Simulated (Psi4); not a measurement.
# SVWN5/def2-SVP (core potential) run of SnNH4Cl (SMILES [NH2][SnH2][Cl])

What is the energy change on altering one bond length of SnNH4Cl at SVWN5/def2-SVP (core potential)? 

The results are computed with Psi4 1.11.

22 further runs of the same task are left out: 20 that didn't finish, 2 set aside as unsound or not needed.

## 1. Starting point

SnNH4Cl: 7 atoms, total charge 0, spin state singlet. As SMILES, `[NH2][SnH2][Cl]`. The coordinates come from a PBE0-D4/def2-TZVP relaxation. This is one conformer, not always the lowest.

Bond lengths: N1–Sn2 2.002 Å, Sn2–Cl3 2.335 Å, N1–H4 1.009 Å, N1–H5 1.009 Å, Sn2–H6 1.700 Å, Sn2–H7 1.700 Å. Angles: N1–Sn2–Cl3 106.6°, N1–Sn2–H6 110.9°, N1–Sn2–H7 110.9°, Cl3–Sn2–H6 105.3°, Cl3–Sn2–H7 105.3°, Sn2–N1–H4 116.4°, Sn2–N1–H5 116.4°, H6–Sn2–H7 117.0°, H4–N1–H5 109.9°.

## 2. Energy and gradient at SVWN5/def2-SVP (core potential)

input.inp

```
memory 2200 mb

molecule molecule1 {
  N
  Sn 1 r2
  Cl 2 r3 1 a3
  H 1 r4 2 a4 3 d4
  H 1 r5 4 a5 2 d5
  H 2 r6 1 a6 5 d6
  H 2 r7 6 a7 1 d7

  r2 = 2.002434
  r3 = 2.335369
  a3 = 106.55202
  r4 = 1.008907
  a4 = 116.4234
  d4 = 113.96277
  r5 = 1.008862
  a5 = 109.88019
  d5 = -135.09742
  r6 = 1.700375
  a6 = 110.87595
  d6 = 131.9995
  r7 = 1.700417
  a7 = 116.99946
  d7 = 128.54451
  symmetry c1
}

set {
  basis def2-SVP
  puream true
  e_convergence 1e-09
  d_convergence 1e-08
  scf_type pk
  dft_radial_points 99
  dft_spherical_points 590
}

e_tot, wfn = gradient('scf', dft_functional={"name": "SVWN5", "x_functionals": {"LDA_X": {}}, "c_functionals": {"LDA_C_VWN": {}}}, return_wfn=True)
```

Run with:

```bash
$ psi4 -n 1 input.inp input.out
```

input.out:

```text
[...]
    !!!  WARNING: ECP capability is in beta. Please check occupations closely.  !!!
[...]
  Running in c1 symmetry.
[...]
  Nuclear repulsion =  186.923676448726980
[...]
  Multiplicity = 1
[...]
  Nalpha       = 25
  Nbeta        = 25
[...]
    Number of basis functions: 78
[...]
   @RKS iter   1:  -728.75103552730093   -9.14301e-01   1.24962e-02 DIIS/ADIIS
[...]
   @RKS iter  13:  -729.19158244113737   -4.54747e-13   1.60366e-09 DIIS
[...]
    Orbital Energies [Eh]
    ---------------------
    Doubly Occupied:
       1A   -100.239577     2A    -13.854752     3A     -9.102304
       4A     -6.966750     5A     -6.958980     6A     -6.958836
       7A     -4.897695     8A     -3.283188     9A     -3.280423
      10A     -3.280187    11A     -0.962223    12A     -0.959087
      13A     -0.956600    14A     -0.952914    15A     -0.952696
      16A     -0.746631    17A     -0.703592    18A     -0.481855
      19A     -0.437972    20A     -0.342684    21A     -0.316061
      22A     -0.316055    23A     -0.255805    24A     -0.251760
      25A     -0.220957
[...]
  @RKS Final Energy:  -729.19158244113737
   => Energetics <=
    Nuclear Repulsion Energy =            186.9236764487269795
    One-Electron Energy =               -1461.1877239749376258
    Two-Electron Energy =                 597.4435912168112282
    DFT Exchange-Correlation Energy =     -52.3711261317380234
    Empirical Dispersion Energy =           0.0000000000000000
    VV10 Nonlocal Energy =                  0.0000000000000000
    Total Energy =                       -729.1915824411373706
[...]
 Multipole Moments:
 ------------------------------------------------------------------------------------
     Multipole            Electronic (a.u.)      Nuclear  (a.u.)        Total (a.u.)
 ------------------------------------------------------------------------------------
 L = 1.  Multiply by 2.5417464519 to convert [e a0] to [Debye]
 Dipole X            :          0.0006346           -0.0001816            0.0004530
 Dipole Y            :         27.7150765          -26.4181292            1.2969474
 Dipole Z            :          6.9436717           -7.4464762           -0.5028044
 Magnitude           :                                                    1.3910014
[...]
  -Total Gradient:
     Atom            X                  Y                   Z
    ------   -----------------  -----------------  -----------------
       1        0.000029645153     0.007296479274    -0.009390237140
       2        0.000004020354    -0.000748380604     0.000882094074
       3       -0.000002588950     0.004567091421    -0.001328503898
       4        0.012850160709    -0.004000057513     0.005818684259
       5       -0.012888351717    -0.003994962864     0.005840937644
       6        0.003202247422    -0.001567614887    -0.000912080918
       7       -0.003195118258    -0.001562438229    -0.000902168244
[...]
```

Run time: 8.7 s. Hardware: 1 thread of Intel Xeon 6975P-C (Granite Rapids), shared host; peak memory 0.47 GiB.

## 3. The distorted shape: the energy at SVWN5/def2-SVP (core potential)

run.py

```python
import psi4

psi4.set_memory('2200 MB')
psi4.set_num_threads(1)
psi4.set_output_file('clh4nsn.out', False)

molecule = psi4.geometry("""
0 1
N     -0.723573    -0.171790    -0.915816
Sn     0.811527    -0.110290     0.368484
Cl     1.095627    -2.285190     1.170384
H     -1.803500     0.485500    -0.566500
H     -0.507173     0.013510    -1.883616
H      0.422027     0.825110     1.733984
H      2.261627     0.265110    -0.436316
symmetry c1
""")

options = {'basis': 'def2-SVP', 'puream': True, 'e_convergence': 1e-09, 'd_convergence': 1e-08, 'scf_type': 'pk', 'dft_radial_points': 99, 'dft_spherical_points': 590}
psi4.set_options(options)

result, w = psi4.energy('scf', dft_functional={"name": "SVWN5", "x_functionals": {"LDA_X": {}}, "c_functionals": {"LDA_C_VWN": {}}}, return_wfn=True)
psi4.oeprop(w, 'QUADRUPOLE', 'MULLIKEN_CHARGES', 'WIBERG_LOWDIN_INDICES')
print('E =', round(result, 9))
for k, v in sorted(psi4.core.scalar_variables().items()):
    print(f'{k:45s} {v:18.10f}')
```

Run with:

```bash
$ python run.py
```

clh4nsn.out, shortened:

```text
[...]
  Running in c1 symmetry.
[...]
  Nuclear repulsion =  185.551511792678667
[...]
  Multiplicity = 1
[...]
  Nalpha       = 25
  Nbeta        = 25
[...]
    Number of basis functions: 78
[...]
   @RKS iter   1:  -728.72072574144511   -9.27696e-01   1.20914e-02 ADIIS/DIIS
[...]
   @RKS iter  13:  -729.15418604656668   -4.20641e-12   3.99000e-09 DIIS
[...]
  @RKS Final Energy:  -729.15418604656668
   => Energetics <=
    Nuclear Repulsion Energy =            185.5515117926786672
    One-Electron Energy =               -1458.5729936832401563
    Two-Electron Energy =                 596.1415678776189679
    DFT Exchange-Correlation Energy =     -52.2742720336241433
    Empirical Dispersion Energy =           0.0000000000000000
    VV10 Nonlocal Energy =                  0.0000000000000000
    Total Energy =                       -729.1541860465666787
[...]
 Multipole Moments:
 ------------------------------------------------------------------------------------
     Multipole            Electronic (a.u.)      Nuclear  (a.u.)        Total (a.u.)
 ------------------------------------------------------------------------------------
 L = 1.  Multiply by 2.5417464519 to convert [e a0] to [Debye]
 Dipole X            :          8.4063208           -8.7087946           -0.3024738
 Dipole Y            :         27.2072761          -25.9331485            1.2741276
 Dipole Z            :         -0.2869812           -0.2401860           -0.5271672
 Magnitude           :                                                    1.4116645
 L = 2.  Multiply by 1.3450342976 to convert [e a0^2] to [Debye ang]
 Quadrupole XX       :       -130.0517048           98.4880667          -31.5636382
 Quadrupole XY       :         56.6669811          -58.3427915           -1.6758104
[...]
  Mulliken Charges: (a.u.)
   Center  Symbol    Alpha    Beta     Spin     Total
       1     N     3.72777  3.72777  0.00000 -0.45555
       2    SN    10.79399 10.79399  0.00000  0.41202
       3    CL     8.61881  8.61881  0.00000 -0.23763
       4     H     0.40279  0.40279  0.00000  0.19442
       5     H     0.41772  0.41772  0.00000  0.16456
       6     H     0.51968  0.51968  0.00000 -0.03936
       7     H     0.51923  0.51923  0.00000 -0.03846
   Total alpha = 25.00000, Total beta = 25.00000, Total charge = -0.00000
  Wiberg Bond Indices using Orthogonal Lowdin Orbitals:
[...]
```

The script printed:

```text
E = -729.154186047
CURRENT ENERGY                                   -729.1541860466
CURRENT REFERENCE ENERGY                         -729.1541860466
DD SOLVATION ENERGY                                 0.0000000000
DFT FUNCTIONAL TOTAL ENERGY                      -729.1541860466
DFT TOTAL ENERGY                                 -729.1541860466
DFT VV10 ENERGY                                     0.0000000000
DFT XC ENERGY                                     -52.2742720336
GRID ELECTRONS ALPHA                               24.9999996855
GRID ELECTRONS BETA                                24.9999996855
GRID ELECTRONS TOTAL                               49.9999993710
NUCLEAR REPULSION ENERGY                          185.5515117927
ONE-ELECTRON ENERGY                             -1458.5729936832
PCM POLARIZATION ENERGY                             0.0000000000
PE ENERGY                                           0.0000000000
SCF ITERATION ENERGY                             -729.1541860466
SCF ITERATIONS                                     13.0000000000
SCF TOTAL ENERGY                                 -729.1541860466
TWO-ELECTRON ENERGY                               596.1415678776
XC GRID RADIAL POINTS                              99.0000000000
XC GRID SPHERICAL POINTS                          590.0000000000
XC GRID TOTAL POINTS                           388035.0000000000
```

Run time: 6.6 s. Hardware: 1 thread of Intel Xeon 6975P-C (Granite Rapids), shared host; peak memory 0.47 GiB.

## 4. Results

At SVWN5/def2-SVP (core potential):

| quantity | value |
| --- | --- |
| first shape: total energy | -729.19158 Eh |
| first shape: dipole moment | 3.54 D |
| first shape: HOMO energy | -6.01 eV |
| first shape: LUMO energy | -1.22 eV |
| first shape: HOMO–LUMO gap | 4.79 eV |
| first shape: largest force on an atom | 0.756 eV/Å |
| distorted shape: total energy | -729.15419 Eh |
| distorted shape: dipole moment | 3.59 D |
| distorted shape: HOMO energy | -5.90 eV |
| distorted shape: LUMO energy | -1.57 eV |
| distorted shape: HOMO–LUMO gap | 4.32 eV |
| energy change with the N1–H4 bond stretched from 1.009 to 1.312 Å | 1.018 eV |

**Reading.** With the N1–H4 bond stretched from 1.009 to 1.312 Å the energy rises by 1.02 eV (23 kcal/mol). The first shape isn't relaxed at this level, so the change isn't measured from a minimum. The largest force (first shape) is 0.76 eV/Å: the shape isn't a stationary point for this species at this level.
